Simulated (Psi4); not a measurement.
**BiH2Cl (SMILES [H][Bi]([H])[Cl]) at M06-L/def2-TZVP (core potential)**

What is the energy change on altering one bond length of BiH2Cl at M06-L/def2-TZVP (core potential)? 

Program for the calculation: Psi4 1.11.

### 1 The system as given

BiH2Cl: 4 atoms, total charge 0, spin state singlet. SMILES: `[H][Bi]([H])[Cl]`. The shape comes from GFN2-xTB, which is rough for such elements, and wasn't checked as a minimum.

Bond lengths: Bi1–Cl4 2.502 Å, Bi1–H2 1.771 Å, Bi1–H3 1.770 Å. Angles: H2–Bi1–Cl4 91.9°, H3–Bi1–Cl4 92.0°, H2–Bi1–H3 87.7°.

### 2 Energy and forces at M06-L/def2-TZVP (core potential)

The input, input.inp:

```
memory 1.6 GB

molecule geom {
  0 1
  Bi     0.073780     0.140840     0.857770
  H      1.514100     0.135430    -0.172530
  H     -0.588940     1.398780    -0.196480
  Cl    -0.998940    -1.675050    -0.488760
  symmetry c1
}

set {
  basis def2-TZVP
  puream true
  e_convergence 1e-09
  d_convergence 1e-08
  scf_type pk
  dft_radial_points 99
  dft_spherical_points 590
}

energy_value, wavefunction = gradient('m06-l', return_wfn=True)
oeprop(wavefunction, 'MAYER_INDICES', 'LOWDIN_CHARGES', 'MULLIKEN_CHARGES')
```

On the command line:

```sh
$ psi4 -n 1 input.inp input.out
```

input.out:

```text
[...]
    !!!  WARNING: ECP capability is in beta. Please check occupations closely.  !!!
[...]
  Running in c1 symmetry.
[...]
  Nuclear repulsion =  102.430698248271369
[...]
  Multiplicity = 1
[...]
  Nalpha       = 21
  Nbeta        = 21
[...]
    Number of basis functions: 99
[...]
   @RKS iter   1:  -675.89866669709011   -1.36410e+00   8.09737e-03 DIIS/ADIIS
[...]
   @RKS iter  13:  -676.19000417468419    1.13687e-13   3.08605e-09 DIIS
[...]
  @RKS Final Energy:  -676.19000417468419
   => Energetics <=
    Nuclear Repulsion Energy =            102.4306982482713693
    One-Electron Energy =               -1214.5395273741437450
    Two-Electron Energy =                 482.2351938252478476
    DFT Exchange-Correlation Energy =     -46.3163688740595916
    Empirical Dispersion Energy =           0.0000000000000000
    VV10 Nonlocal Energy =                  0.0000000000000000
    Total Energy =                       -676.1900041746841907
[...]
 Multipole Moments:
 ------------------------------------------------------------------------------------
     Multipole            Electronic (a.u.)      Nuclear  (a.u.)        Total (a.u.)
 ------------------------------------------------------------------------------------
 L = 1.  Multiply by 2.5417464519 to convert [e a0] to [Debye]
 Dipole X            :         21.6803770          -21.1405428            0.5398342
 Dipole Y            :         36.8096476          -35.8862965            0.9233511
 Dipole Z            :         32.4187737          -31.3250466            1.0937272
 Magnitude           :                                                    1.5297834
[...]
  -Total Gradient:
     Atom            X                  Y                   Z
    ------   -----------------  -----------------  -----------------
       1        0.006638395474     0.011393618747    -0.002810466749
       2       -0.009212757627     0.000152085179     0.004170448391
       3        0.004501844010    -0.008156118254     0.004502973784
       4       -0.001890242946    -0.003289091367    -0.003923852406
[...]
  Mulliken Charges: (a.u.)
   Center  Symbol    Alpha    Beta     Spin     Total
       1    BI    11.17800 11.17800  0.00000  0.64400
       2     H     0.54481  0.54481  0.00000 -0.08962
       3     H     0.54483  0.54483  0.00000 -0.08966
       4    CL     8.73236  8.73236  0.00000 -0.46471
   Total alpha = 21.00000, Total beta = 21.00000, Total charge =  0.00000
  Lowdin Charges: (a.u.)
   Center  Symbol    Alpha    Beta     Spin     Total
       1    BI    11.32121 11.32121  0.00000  0.35759
       2     H     0.53844  0.53844  0.00000 -0.07688
[...]
```

Run time: 34 s. Hardware: 1 thread of Intel Xeon at 2.60GHz (Ice Lake), shared host; peak memory 0.73 GiB.

### 3 The distorted shape: the energy at M06-L/def2-TZVP (core potential)

The input, biclh2.dat:

```
memory 1.6 GB

molecule geom {
  Bi     1.14132655    -1.63560898     3.21476996
  H      3.86313688    -1.64583240     1.26778513
  H     -1.11293530     2.64331111    -0.37129339
  Cl    -0.88582046    -5.06714376     0.67019704
  units bohr
  symmetry c1
  no_reorient
  no_com
}

set basis def2-TZVP
set puream true
set e_convergence 1e-09
set d_convergence 1e-08
set scf_type pk
set dft_radial_points 99
set dft_spherical_points 590

E, wfn = energy("m06-l", return_wfn=True)
oeprop(wfn, "MAYER_INDICES", "DIPOLE", "QUADRUPOLE")
```

On the command line:

```sh
$ psi4 -i biclh2.dat -o biclh2.out -n 1
```

biclh2.out:

```text
[...]
    !!!  WARNING: ECP capability is in beta. Please check occupations closely.  !!!
[...]
  Running in c1 symmetry.
[...]
  Nuclear repulsion =   98.602484217211440
[...]
  Multiplicity = 1
[...]
  Nalpha       = 21
  Nbeta        = 21
[...]
    Number of basis functions: 99
[...]
   @RKS iter   1:  -675.39195250657724   -1.01269e+00   9.72486e-03 DIIS/ADIIS
[...]
   @RKS iter  20:  -676.09549014921765   -2.01226e-11   2.23342e-09 DIIS
[...]
    Orbital Energies [Eh]
    ---------------------
    Doubly Occupied:
       1A   -101.160801     2A     -9.390139     3A     -7.096374
       4A     -7.090662     5A     -7.089755     6A     -5.939713
       7A     -3.699431     8A     -3.697743     9A     -3.691336
      10A     -1.083782    11A     -1.082232    12A     -1.078028
      13A     -1.076304    14A     -1.075581    15A     -0.766644
      16A     -0.589059    17A     -0.344347    18A     -0.318504
      19A     -0.297473    20A     -0.275525    21A     -0.220702
[...]
  @RKS Final Energy:  -676.09549014921765
   => Energetics <=
    Nuclear Repulsion Energy =             98.6024842172114404
    One-Electron Energy =               -1205.9631891175902183
    Two-Electron Energy =                 477.4406784424321017
    DFT Exchange-Correlation Energy =     -46.1754636912708989
    Empirical Dispersion Energy =           0.0000000000000000
    VV10 Nonlocal Energy =                  0.0000000000000000
    Total Energy =                       -676.0954901492176532
[...]
 Multipole Moments:
 ------------------------------------------------------------------------------------
     Multipole            Electronic (a.u.)      Nuclear  (a.u.)        Total (a.u.)
 ------------------------------------------------------------------------------------
 L = 1.  Multiply by 2.5417464519 to convert [e a0] to [Debye]
 Dipole X            :        -13.0668399           13.9417644            0.8749245
 Dipole Y            :        122.7802377         -122.7629718            0.0172660
 Dipole Z            :        -84.6716691           86.2295505            1.5578814
 Magnitude           :                                                    1.7868368
 L = 2.  Multiply by 1.3450342976 to convert [e a0^2] to [Debye ang]
 Quadrupole XX       :        -91.5327185           59.4623804          -32.0703381
 Quadrupole XY       :        -24.9935245           24.0703724           -0.9231520
[...]
```

It took 33 s on 1 thread of Intel Xeon at 2.60GHz (Ice Lake), shared host; peak memory 0.81 GiB.

### 4 Results

At M06-L/def2-TZVP (core potential):

| quantity | value |
| --- | --- |
| first shape: total energy | -676.19000 Eh |
| first shape: dipole moment | 3.89 D |
| first shape: HOMO energy | -6.84 eV |
| first shape: LUMO energy | -2.39 eV |
| first shape: HOMO–LUMO gap | 4.44 eV |
| first shape: largest force on an atom | 0.693 eV/Å |
| distorted shape: total energy | -676.09549 Eh |
| distorted shape: dipole moment | 4.54 D |
| distorted shape: HOMO energy | -6.01 eV |
| distorted shape: LUMO energy | -4.32 eV |
| distorted shape: HOMO–LUMO gap | 1.68 eV |
| energy change with the Bi1–H3 bond stretched from 1.770 to 3.186 Å | 2.572 eV |

**Reading.** One bond (distorted shape) is far stretched, which a spin-restricted single reference describes badly; a broken-symmetry solution may lie lower. With the Bi1–H3 bond stretched from 1.770 to 3.186 Å the energy rises by 2.57 eV (248 kJ/mol). The first shape isn't relaxed at this level, so the change isn't measured from a minimum. A restricted reference can't describe the breaking bond well at this length. The largest force (first shape) is 0.69 eV/Å: the shape isn't a stationary point for this species at this level. Mulliken charges (first shape) run from -0.46 on Cl4 to +0.64 on Bi1; they depend strongly on the basis.
